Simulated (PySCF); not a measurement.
# Cl⁻: dipole response in aug-cc-pwCVDZ

Aim: the static polarisability and the C₆ coefficient of Cl⁻, method by method.

Method: unrestricted determinants in a Gaussian basis, no spin-orbit coupling in the energies. Code: PySCF 2.14.0.

## Step 1: What is computed

```
Element     : chlorine (Z = 17)
Basis       : aug-cc-pwCVDZ
Hamiltonian : the non-relativistic Hamiltonian (point nucleus)
State 1     : Cl⁻: [Ar], closed-shell 1S
Methods     : UHF, PBE, PBE0, PW91, M06-L
```

The outer shells:

Cl- [Ar]
```
[Ne] core
3s [↑↓]
3p [↑↓][↑↓][↑↓]
```

One driver process ran all states and methods and kept the integrals in memory. Each run is shown as the PySCF script that is equivalent to it; the logs are those of the runs themselves. The driver starts from symmetry-adapted Hartree-Fock orbitals, holds the occupation by maximum overlap and uses a logarithmic radial grid for functionals, so a plain start would take other cycles.

The integrals over 36 functions and the set-up took 0.03 s of CPU time.

## Step 2: Cl⁻, method by method

#### UHF

input.py

```python
from pyscf import gto, scf, dft, mp, cc
import basis_set_exchange as bse
mol = gto.M(atom="Cl 0 0 0", charge=-1, spin=0, symmetry="D2h",
            basis=gto.basis.parse(bse.get_basis("aug-cc-pwCVDZ", elements=["Cl"], fmt="nwchem")))
mf = scf.UHF(mol)
mf.irrep_nelec = {'Ag': (3, 3), 'B1u': (2, 2), 'B2u': (2, 2), 'B3u': (2, 2)}
mf.kernel()
```

What it wrote:

```text
damping factor = 0
level_shift factor = 0
DIIS = <class 'pyscf.scf.diis.CDIIS'>
diis_start_cycle = 1
diis_space = 10
diis_damp = 0
SCF conv_tol = 1e-09
SCF conv_tol_grad = None
number electrons alpha = 9  beta = 9
cycle= 1 E= -459.563649688722  delta_E= -2.03e-11  |g|= 1.5e-06  |ddm|= 1.79e-05
converged SCF energy = -459.563649688722  <S^2> = -7.1054274e-15  2S+1 = 1
```

CPU time 0.2 s on a shared host, the integrals not counted.

Orbital energies by shell (radii are means over both spins):

| shell | electrons | mean orbital energy (eV) | spread (eV) | rms radius (bohr) |
| --- | --- | --- | --- | --- |
| 1s | 2 | -2843.8 | 0 | 0.106 |
| 2s | 2 | -278.42 | 0 | 0.481 |
| 2p | 6 | -209.46 | 0 | 0.452 |
| 3s | 2 | -19.978 | 0 | 1.74 |
| 3p | 6 | -4.096 | 0 | 2.26 |

⟨S²⟩ = 0.000, ⟨L²⟩ = 0.00.

The driver then solved the coupled dipole response at imaginary frequencies: mean α = 21.58 bohr³, C₆ = 176.2 au for a like pair.

#### PBE

input.py differs from the last one in:

```diff
@@ -4,3 +4,3 @@
             basis=gto.basis.parse(bse.get_basis("aug-cc-pwCVDZ", elements=["Cl"], fmt="nwchem")))
-mf = scf.UHF(mol)
+mf = dft.UKS(mol, xc="PBE")
 mf.irrep_nelec = {'Ag': (3, 3), 'B1u': (2, 2), 'B2u': (2, 2), 'B3u': (2, 2)}
```

What it wrote:

```text
damping factor = 0
level_shift factor = 0
DIIS = <class 'pyscf.scf.diis.CDIIS'>
diis_start_cycle = 1
diis_space = 10
diis_damp = 0
SCF conv_tol = 1e-09
SCF conv_tol_grad = None
number electrons alpha = 9  beta = 9
XC functionals = PBE
    J. P. Perdew, K. Burke, and M. Ernzerhof.,  Phys. Rev. Lett. 77, 3865 (1996)
    J. P. Perdew, K. Burke, and M. Ernzerhof.,  Phys. Rev. Lett. 78, 1396 (1997)
    J. P. Perdew, K. Burke, and M. Ernzerhof.,  Phys. Rev. Lett. 77, 3865 (1996)
    J. P. Perdew, K. Burke, and M. Ernzerhof.,  Phys. Rev. Lett. 78, 1396 (1997)
cycle= 1 E= -460.090738831558  delta_E= -0.00789  |g|= 0.0072  |ddm|= 0.265
cycle= 2 E= -460.090755870691  delta_E= -1.7e-05  |g|= 0.00157  |ddm|= 0.0219
cycle= 3 E= -460.090753353204  delta_E= 2.52e-06  |g|= 0.00277  |ddm|= 0.00828
cycle= 4 E= -460.090758037637  delta_E= -4.68e-06  |g|= 0.000204  |ddm|= 0.00497
cycle= 5 E= -460.090758053309  delta_E= -1.57e-08  |g|= 1.7e-06  |ddm|= 0.000293
cycle= 6 E= -460.090758053309  delta_E= -7.39e-13  |g|= 7.84e-08  |ddm|= 2.16e-06
converged SCF energy = -460.090758053309  <S^2> = -7.1054274e-15  2S+1 = 1
```

It used 0.16 s of CPU time after the integrals (shared host).

At PBE the highest occupied level has a positive energy, so only the finite basis holds that electron; in a density functional this comes from self-interaction and does not mean that the real anion is unbound.

#### PBE0

input.py differs from the last one in:

```diff
@@ -4,3 +4,3 @@
             basis=gto.basis.parse(bse.get_basis("aug-cc-pwCVDZ", elements=["Cl"], fmt="nwchem")))
-mf = dft.UKS(mol, xc="PBE")
+mf = dft.UKS(mol, xc="PBE0")
 mf.irrep_nelec = {'Ag': (3, 3), 'B1u': (2, 2), 'B2u': (2, 2), 'B3u': (2, 2)}
```

What it wrote:

```text
damping factor = 0
level_shift factor = 0
DIIS = <class 'pyscf.scf.diis.CDIIS'>
diis_start_cycle = 1
diis_space = 10
diis_damp = 0
SCF conv_tol = 1e-09
SCF conv_tol_grad = None
number electrons alpha = 9  beta = 9
XC functionals = PBE0
    C. Adamo and V. Barone.,  J. Chem. Phys. 110, 6158 (1999)
    M. Ernzerhof and G. E. Scuseria.,  J. Chem. Phys. 110, 5029 (1999)
cycle= 1 E= -460.127090275047  delta_E= -0.00375  |g|= 0.0136  |ddm|= 0.164
cycle= 2 E= -460.127063585041  delta_E= 2.67e-05  |g|= 0.0166  |ddm|= 0.0542
cycle= 3 E= -460.127194270163  delta_E= -0.000131  |g|= 0.0005  |ddm|= 0.029
cycle= 4 E= -460.127194416353  delta_E= -1.46e-07  |g|= 9.82e-05  |ddm|= 0.00138
cycle= 5 E= -460.127194422882  delta_E= -6.53e-09  |g|= 4.63e-06  |ddm|= 0.000211
cycle= 6 E= -460.127194422895  delta_E= -1.29e-11  |g|= 1.45e-07  |ddm|= 1.16e-05
converged SCF energy = -460.127194422895  <S^2> = -7.1054274e-15  2S+1 = 1
```

CPU time 0.42 s on a shared host, the integrals not counted.

The driver then solved the coupled dipole response at imaginary frequencies: mean α = 23.62 bohr³, C₆ = 195.4 au for a like pair.

#### PW91

input.py differs from the last one in:

```diff
@@ -4,3 +4,3 @@
             basis=gto.basis.parse(bse.get_basis("aug-cc-pwCVDZ", elements=["Cl"], fmt="nwchem")))
-mf = dft.UKS(mol, xc="PBE0")
+mf = dft.UKS(mol, xc="PW91,PW91")
 mf.irrep_nelec = {'Ag': (3, 3), 'B1u': (2, 2), 'B2u': (2, 2), 'B3u': (2, 2)}
```

What it wrote:

```text
damping factor = 0
level_shift factor = 0
DIIS = <class 'pyscf.scf.diis.CDIIS'>
diis_start_cycle = 1
diis_space = 10
diis_damp = 0
SCF conv_tol = 1e-09
SCF conv_tol_grad = None
number electrons alpha = 9  beta = 9
XC functionals = PW91,PW91
    J. P. Perdew. In P. Ziesche and H. Eschrig, editors, Proceedings of the 75. WE-Heraeus-Seminar and 21st Annual International Symposium on Electronic Structure of Solids, 11. Berlin, 1991. Akademie Verlag.
    J. P. Perdew, J. A. Chevary, S. H. Vosko, K. A. Jackson, M. R. Pederson, D. J. Singh, and C. Fiolhais.,  Phys. Rev. B 46, 6671 (1992)
    J. P. Perdew, J. A. Chevary, S. H. Vosko, K. A. Jackson, M. R. Pederson, D. J. Singh, and C. Fiolhais.,  Phys. Rev. B 48, 4978 (1993)
    J. P. Perdew. In P. Ziesche and H. Eschrig, editors, Proceedings of the 75. WE-Heraeus-Seminar and 21st Annual International Symposium on Electronic Structure of Solids, 11. Berlin, 1991. Akademie Verlag.
    J. P. Perdew, J. A. Chevary, S. H. Vosko, K. A. Jackson, M. R. Pederson, D. J. Singh, and C. Fiolhais.,  Phys. Rev. B 46, 6671 (1992)
    J. P. Perdew, J. A. Chevary, S. H. Vosko, K. A. Jackson, M. R. Pederson, D. J. Singh, and C. Fiolhais.,  Phys. Rev. B 48, 4978 (1993)
cycle= 1 E= -460.268259546727  delta_E= -0.00859  |g|= 0.0135  |ddm|= 0.291
cycle= 2 E= -460.268314926924  delta_E= -5.54e-05  |g|= 0.00754  |ddm|= 0.047
cycle= 3 E= -460.268320212497  delta_E= -5.29e-06  |g|= 0.00258  |ddm|= 0.0133
cycle= 4 E= -460.26832370646  delta_E= -3.49e-06  |g|= 0.00131  |ddm|= 0.00738
cycle= 5 E= -460.268324811684  delta_E= -1.11e-06  |g|= 2.89e-06  |ddm|= 0.00256
cycle= 6 E= -460.268324811685  delta_E= -1.36e-12  |g|= 2.45e-07  |ddm|= 2.17e-06
converged SCF energy = -460.268324811685  <S^2> = -1.0658141e-14  2S+1 = 1
```

It used 0.13 s of CPU time after the integrals (shared host).

At PW91 the highest occupied level has a positive energy, so only the finite basis holds that electron; in a density functional this comes from self-interaction and does not mean that the real anion is unbound.

#### M06-L

input.py differs from the last one in:

```diff
@@ -4,3 +4,3 @@
             basis=gto.basis.parse(bse.get_basis("aug-cc-pwCVDZ", elements=["Cl"], fmt="nwchem")))
-mf = dft.UKS(mol, xc="PW91,PW91")
+mf = dft.UKS(mol, xc="M06L")
 mf.irrep_nelec = {'Ag': (3, 3), 'B1u': (2, 2), 'B2u': (2, 2), 'B3u': (2, 2)}
```

What it wrote:

```text
damping factor = 0
level_shift factor = 0
DIIS = <class 'pyscf.scf.diis.CDIIS'>
diis_start_cycle = 1
diis_space = 10
diis_damp = 0
SCF conv_tol = 1e-09
SCF conv_tol_grad = None
number electrons alpha = 9  beta = 9
XC functionals = M06L
    Y. Zhao and D. G. Truhlar.,  J. Chem. Phys. 125, 194101 (2006)
    Y. Zhao and D. G. Truhlar.,  J. Chem. Phys. 125, 194101 (2006)
    Y. Zhao and D. G. Truhlar.,  Theor. Chem. Acc. 120, 215 (2008)
cycle= 1 E= -460.272389368702  delta_E= -0.000915  |g|= 0.0303  |ddm|= 0.126
cycle= 2 E= -460.272009012366  delta_E= 0.00038  |g|= 0.0415  |ddm|= 0.137
cycle= 3 E= -460.272910760365  delta_E= -0.000902  |g|= 0.000876  |ddm|= 0.0752
cycle= 4 E= -460.272911296399  delta_E= -5.36e-07  |g|= 0.000103  |ddm|= 0.00204
cycle= 5 E= -460.272911302609  delta_E= -6.21e-09  |g|= 6.24e-06  |ddm|= 0.000239
cycle= 6 E= -460.272911302633  delta_E= -2.35e-11  |g|= 3.23e-07  |ddm|= 1.81e-05
converged SCF energy = -460.272911302633  <S^2> = -1.0658141e-14  2S+1 = 1
```

It used 0.25 s of CPU time after the integrals (shared host).

At M06-L the highest occupied level has a positive energy, so only the finite basis holds that electron; in a density functional this comes from self-interaction and does not mean that the real anion is unbound.

Radial density 4πr²ρ of Cl⁻ at UHF:

| r (bohr) | density |
| --- | --- |
| 0.00127 | 0.0620 |
| 0.00213 | 0.171 |
| 0.00358 | 0.459 |
| 0.00603 | 1.20 |
| 0.0101 | 2.94 |
| 0.0171 | 6.60 |
| 0.0287 | 12.6 |
| 0.0482 | 18.6 |
| 0.0811 | 18.5 |
| 0.136 | 13.5 |
| 0.230 | 16.8 |
| 0.386 | 17.9 |
| 0.650 | 6.17 |
| 1.09 | 4.12 |
| 1.84 | 3.89 |
| 3.09 | 0.990 |
| 5.20 | 0.0742 |
| 8.74 | 0.00183 |

## Step 3: Polarisabilities and C₆

Cl⁻, in atomic units:

| method | mean α | C₆ (like pair) | S(−4) |
| --- | --- | --- | --- |
| UHF | 21.58 | 176.2 | 131.9 |
| PBE0 | 23.62 | 195.4 | 179.2 |

α(iu) at PBE0:

| u (hartree) | α(iu) (bohr³) |
| --- | --- |
| 0 | 23.62 |
| 0.0500 | 23.19 |
| 0.100 | 22.04 |
| 0.200 | 18.84 |
| 0.300 | 15.78 |
| 0.500 | 11.17 |
| 0.750 | 7.466 |
| 1.00 | 5.182 |
| 1.50 | 2.809 |
| 2.00 | 1.733 |
| 3.00 | 0.8489 |
| 5.00 | 0.3454 |

## Step 4: Summary of results

| quantity | value |
| --- | --- |
| α of Cl⁻ | 21.58 (UHF) to 23.62 (PBE0) bohr³ |

**Reading.** A single London oscillator with the computed α and C₆ of Cl⁻ at UHF would have ω = 4 C₆ / (3 α²) = 0.504 hartree. All values hold for this basis alone; no basis-set limit was taken.
